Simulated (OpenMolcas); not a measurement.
**C2H6BFN (SMILES [CH2]N(C)BF): a chain of runs**

Wanted: the energy (doublet C2H6BFN, ROHF/ANO-RCC-MB), then the vertical excitations (doublet C2H6BFN, CASSCF(7,7)/ANO-RCC-VDZP), then energy and gradient (doublet C2H6BFN, CASSCF(7,7)/ANO-RCC-VDZP), then the excited states (doublet C2H6BFN, CASSCF(7,7)/ANO-RCC-VDZP), then the vertical excitations (doublet C2H6BFN, PC-NEVPT2(7,7)/ANO-RCC-VDZP), then the excited states (doublet C2H6BFN, SC-NEVPT2(7,7)/ANO-RCC-VDZP), then a calculation of the kind “magnetism” (doublet C2H6BFN, CASPT2[IPEA 0](7,7)/ANO-RCC-VDZP) of C2H6BFN. 

The calculation is run with OpenMolcas 26.06.

1 further run of the same task is left out (it didn't finish).

### 1 The molecule

C2H6BFN: 11 atoms, total charge 0, spin state doublet. As SMILES, `[CH2]N(C)BF`. Geometry: relaxed at PBE0-D4/def2-TZVP. This is one conformer, not always the lowest.

Bond lengths: C1–N2 1.375 Å, N2–C3 1.453 Å, N2–B4 1.409 Å, B4–F5 1.337 Å, C1–H6 1.078 Å, C1–H7 1.079 Å, C3–H8 1.088 Å, C3–H9 1.093 Å, C3–H10 1.093 Å, B4–H11 1.194 Å. Some angles: C1–N2–C3 116.2°, C1–N2–B4 122.1°, C3–N2–B4 121.7°, N2–B4–F5 119.5°, N2–C1–H6 118.7°, N2–C1–H7 119.1°, N2–C3–H8 109.9°, N2–C3–H9 110.3°, N2–C3–H10 110.3°, N2–B4–H11 121.0°.

### 2 The energy at ROHF/ANO-RCC-MB (DKH2) (run 1)

geom.xyz

```xyz
11

C      0.701600    -0.104700     1.290600
N      0.130900    -0.117000     0.039400
C     -0.917500     0.860900    -0.196900
B      0.535300    -1.024300    -0.960300
F     -0.055300    -0.989500    -2.159600
H      1.484100    -0.813100     1.510600
H      0.353500     0.610300     2.019600
H     -1.295100     0.759800    -1.211800
H     -1.742000     0.710000     0.505000
H     -0.528600     1.873800    -0.062400
H      1.398600    -1.823200    -0.753800
```

step1.input

```
&GATEWAY
 COORD=geom.xyz
 BASIS=ANO-RCC-MB
 GROUP=NoSym

&SEWARD

&SCF
 UHF
 SPIN=2
 PRORBITALS=0

&RASSCF
 FILEORB=$Project.UnaOrb
 SPIN=2
 NACTEL=1 0 0
 INACTIVE=19
 RAS2=1
 OUTORBITALS=Canonical
 ORBLISTING=Few
```

On the command line:

```bash
$ export MOLCAS_MEM=1860
$ pymolcas step1.input > step1.log
```

What it wrote:

```text
--- Start Module: gateway ---
[...]
--- Stop Module: gateway /rc=_RC_ALL_IS_WELL_ ---
[...]
      Basis functions           31
[...]
--- Start Module: scf ---
[...]
       Convergence after  13 Iterations
[...]
::    Total SCF energy                               -257.7648382031
[...]
      Total spin, S                                     0.5064650119
[...]
--- Stop Module: scf /rc=_RC_ALL_IS_WELL_ ---
[...]
--- Start Module: rasscf ---
[...]
      Number of active orbitals                  1
[...]
      Spin quantum number                      0.5
[...]
      Active orbitals                            1
[...]
      Number of CSFs                             1
[...]
      Number of root(s) required                 1
[...]
      Convergence after  8 iterations
[...]
      printout of CI-coefficients larger than  0.05 for root  1
      energy=    -257.761606
      conf/sym  1     Coeff  Weight
             1  u   1.00000 1.00000
      Natural orbitals and occupation numbers for root  1
      sym 1:   1.000000
      ************************************************************************************************************************
      *                                                    Final results                                                     *
[...]
::    RASSCF root number  1 Total energy:   -257.76160625
[...]
      Total electronic charge=   39.000000
      Total            charge=   -0.000000
[...]
      Dipole Moment (debye):
      Origin of the operator (angstrom)=    0.0507   -0.2878   -0.4848
                   X= -2.8953E-01               Y=  1.1889E+00               Z=  1.8366E+00           Total=  2.2069E+00
      Quadrupole Moment (debye*angstrom):
[...]
--- Stop Module: rasscf /rc=_RC_ALL_IS_WELL_ ---
[...]
```

Run time: 5.7 s. Hardware: 1 thread of AMD EPYC 7R43 (Zen 3), shared host; peak memory 0.38 GiB.

### 3 The excited states at CASSCF(7,7)/ANO-RCC-VDZP (DKH2, RICD fitting, 3 states averaged) (run 2)

geom.xyz is that of step 2.

step2.inp

```
* C2H6BFN CASSCF

&GATEWAY
  Coord=geom.xyz
  Basis=ANO-RCC-MB
  Group=NoSym

&SEWARD

&RASSCF
  FileOrb=$CurrDir/step1.RasOrb
  Alter=6
  1 9 17
  1 12 18
  1 16 19
  1 21 27
  1 22 29
  1 23 30
  Spin=2
  Nactel=7 0 0
  Inactive=16
  Ras2=7
  CIRoot=3 3 1
  OrbListing=Nothing
>>> COPY $Project.RunFile RUNFIL1
>>> COPY $Project.RasOrb INPORB

&GATEWAY
  Coord=geom.xyz
  Basis=ANO-RCC-VDZP
  Group=NoSym
  RICD

&SEWARD
>>> COPY $Project.RunFile RUNFIL2

&EXPBAS

&RASSCF
  FileOrb=$Project.ExpOrb
  Spin=2
  Nactel=7 0 0
  Inactive=16
  Ras2=7
  CIRoot=3 3 1
  OrbListing=Few
  OrbAppear=Compact
```

On the command line:

```bash
$ export MOLCAS_MEM=1860
$ pymolcas step2.inp > step2.log
```

What it wrote:

```text
[...]
      Basis functions           31
[...]
      Number of active orbitals                  7
[...]
      Spin quantum number                      0.5
[...]
      Active orbitals                            7
[...]
      Number of CSFs                           784
[...]
      Number of root(s) required                 3
[...]
      Convergence after 40 iterations
[...]
      printout of CI-coefficients larger than  0.05 for root  1
      energy=    -257.812117
      conf/sym  1111111     Coeff  Weight
             1  222u000   0.98313 0.96654
            11  2u2du00  -0.05929 0.00352
            88  220u002   0.06091 0.00371
           104  u2duu0d  -0.05018 0.00252
           128  022u020   0.05500 0.00302
[...]
      Natural orbitals and occupation numbers for root  1
      sym 1:   1.980147   1.984477   1.978921   1.000000   0.023628   0.015176   0.017652
      Natural orbitals and occupation numbers for root  2
      sym 1:   1.975589   1.986603   1.006264   1.976935   0.025724   0.014871   0.014015
      Natural orbitals and occupation numbers for root  3
      sym 1:   1.090406   1.982365   1.966781   1.816724   0.111882   0.012953   0.018889
      ************************************************************************************************************************
      *                                                    Final results                                                     *
[...]
::    RASSCF root number  1 Total energy:   -257.81211692
::    RASSCF root number  2 Total energy:   -257.46874687
::    RASSCF root number  3 Total energy:   -257.41759244
[...]
      Basis functions          100
[...]
      Convergence after 47 iterations
[...]
      Natural orbitals and occupation numbers for root  1
      sym 1:   1.980020   1.994503   1.983025   1.004928   0.000158   0.020468   0.016898
      Natural orbitals and occupation numbers for root  2
      sym 1:   1.976991   1.956748   1.983322   0.044684   0.999825   0.022954   0.015477
      Natural orbitals and occupation numbers for root  3
      sym 1:   1.977362   1.012272   1.982938   1.985356   0.000888   0.024109   0.017074
      ************************************************************************************************************************
      *                                                    Final results                                                     *
[...]
::    RASSCF root number  1 Total energy:   -258.11933249
::    RASSCF root number  2 Total energy:   -257.98407846
::    RASSCF root number  3 Total energy:   -257.86505279
[...]
      Total electronic charge=   39.000000
      Total            charge=   -0.000000
[...]
```

Wall time 30 s (1 thread of AMD EPYC 7R43 (Zen 3), shared host); peak memory 0.38 GiB.

The roots found:

```tsv
excited state	energy (eV)
1	3.680
2	6.919
```

### 4 Energy and gradient at CASSCF(7,7)/ANO-RCC-VDZP (DKH2, RICD fitting, root 3, 3 states averaged) (run 3)

geom.xyz is that of step 3.

step3.input

```
* C2H6BFN CASSCF

&GATEWAY
 Coord
 geom.xyz
 Basis
 ANO-RCC-VDZP
 Group
 NoSym
 RICD

&SEWARD

&RASSCF
 FileOrb
 $CurrDir/step2.RasOrb
 Spin
 2
 Nactel
 7 0 0
 Inactive
 16
 Ras2
 7
 CIRoot
 3 3 1
 RlxRoot
 3
 OrbListing
 Few
 OrbAppear
 Compact

&ALASKA
```

On the command line:

```bash
$ export MOLCAS_MEM=1860
$ pymolcas step3.input > step3.log
```

What it wrote:

```text
--- Start Module: gateway ---
[...]
--- Stop Module: gateway /rc=_RC_ALL_IS_WELL_ ---
[...]
      Basis functions          100
[...]
      Number of active orbitals                  7
[...]
      Spin quantum number                      0.5
[...]
      Active orbitals                            7
[...]
      Number of CSFs                           784
[...]
      Number of root(s) required                 3
[...]
      Convergence after  5 iterations
[...]
      printout of CI-coefficients larger than  0.05 for root  1
      energy=    -258.119333
      conf/sym  1111111     Coeff  Weight
             1  222u000  -0.98206 0.96444
             3  2u22000   0.10411 0.01084
            51  uu220d0  -0.05014 0.00251
           128  022u020  -0.05911 0.00349
[...]
      Natural orbitals and occupation numbers for root  1
      sym 1:   1.980021   1.994504   1.983025   1.004927   0.000158   0.020468   0.016898
      Natural orbitals and occupation numbers for root  2
      sym 1:   1.976992   1.956753   1.983323   0.044679   0.999825   0.022953   0.015475
      Natural orbitals and occupation numbers for root  3
      sym 1:   1.977363   1.012271   1.982938   1.985357   0.000889   0.024109   0.017074
      ************************************************************************************************************************
      *                                                    Final results                                                     *
[...]
::    RASSCF root number  1 Total energy:   -258.11933324
::    RASSCF root number  2 Total energy:   -257.98407577
::    RASSCF root number  3 Total energy:   -257.86505473
[...]
      Total electronic charge=   39.000000
      Total            charge=   -0.000000
[...]
--- Start Module: mclr ---
[...]
      Dipole Moment (debye):
      Origin of the operator (angstrom)=    0.0507   -0.2878   -0.4848
                   X= -2.2157E+00               Y=  1.5109E+00               Z= -1.6339E+00           Total=  3.1403E+00
      Quadrupole Moment (debye*angstrom):
[...]
--- Stop Module: mclr /rc=_RC_ALL_IS_WELL_ ---
[...]
--- Start Module: alaska ---
[...]
--- Stop Module: alaska /rc=_RC_ALL_IS_WELL_ ---
[...]
```

It took 23 s on 1 thread of AMD EPYC 7R43 (Zen 3), shared host; peak memory 0.098 GiB.

The roots found:

```tsv
excited state	energy (eV)
1	3.681
2	6.919
```

### 5 The vertical excitations at CASSCF(7,7)/ANO-RCC-VDZP (DKH2, RICD fitting, 3 states averaged) (run 4)

geom.xyz is that of step 4.

step4.inp

```
&GATEWAY
  Coord=geom.xyz
  Basis=ANO-RCC-VDZP
  Group=NoSym
  RICD

&SEWARD

&RASSCF
  FileOrb=$CurrDir/step2.RasOrb
  Spin=2
  Nactel=7 0 0
  Inactive=16
  Ras2=7
  CIRoot=3 3 1
  OrbListing=Few
  OrbAppear=Compact

&RASSI
  NrOfJobIphs=1 all
```

On the command line:

```bash
$ export MOLCAS_MEM=1860
$ pymolcas step4.inp > step4.log
```

What it wrote:

```text
--- Start Module: gateway ---
[...]
--- Stop Module: gateway /rc=_RC_ALL_IS_WELL_ ---
[...]
      Basis functions          100
[...]
--- Start Module: rasscf ---
[...]
      Number of active orbitals                  7
[...]
      Spin quantum number                      0.5
[...]
      Active orbitals                            7
[...]
      Number of CSFs                           784
[...]
      Number of root(s) required                 3
[...]
      Convergence after  5 iterations
[...]
      printout of CI-coefficients larger than  0.05 for root  1
      energy=    -258.119333
      conf/sym  1111111     Coeff  Weight
             1  222u000  -0.98206 0.96444
             3  2u22000   0.10411 0.01084
            51  uu220d0  -0.05014 0.00251
           128  022u020  -0.05911 0.00349
[...]
      Natural orbitals and occupation numbers for root  1
      sym 1:   1.980021   1.994504   1.983025   1.004927   0.000158   0.020468   0.016898
      Natural orbitals and occupation numbers for root  2
      sym 1:   1.976992   1.956753   1.983323   0.044679   0.999825   0.022953   0.015475
      Natural orbitals and occupation numbers for root  3
      sym 1:   1.977363   1.012271   1.982938   1.985357   0.000889   0.024109   0.017074
      ************************************************************************************************************************
      *                                                    Final results                                                     *
[...]
::    RASSCF root number  1 Total energy:   -258.11933324
::    RASSCF root number  2 Total energy:   -257.98407577
::    RASSCF root number  3 Total energy:   -257.86505473
[...]
      Total electronic charge=   39.000000
      Total            charge=   -0.000000
[...]
      Dipole Moment (debye):
      Origin of the operator (angstrom)=    0.0507   -0.2878   -0.4848
                   X= -2.1752E+00               Y=  1.3589E+00               Z= -1.8579E+00           Total=  3.1670E+00
      Quadrupole Moment (debye*angstrom):
[...]
--- Stop Module: rasscf /rc=_RC_ALL_IS_WELL_ ---
[...]
--- Start Module: rassi ---
[...]
::    RASSI State    1     Total energy:    -258.11933322797159
::    RASSI State    2     Total energy:    -257.98407575884613
::    RASSI State    3     Total energy:    -257.86505471253309
[...]
  SPIN-FREE ENERGIES:
  (Shifted by EMIN (a.u.) =       -258.1193332280)
 SF State       Relative EMIN(au)   Rel lowest level(eV)    D:o, cm**(-1)
     1             0.0000000000        0.0000000000              0.0000
     2             0.1352574691        3.6805432350          29685.5832
     3             0.2542785154        6.9192708977          55807.6834
[...]
```

It took 9.6 s on 1 thread of AMD EPYC 7R43 (Zen 3), shared host; peak memory 0.081 GiB.

The roots found:

```tsv
excited state	energy (eV)	strength
1	3.681	0.0142
2	6.919	0.1485
```

(Part 1 of 2 ends here.)
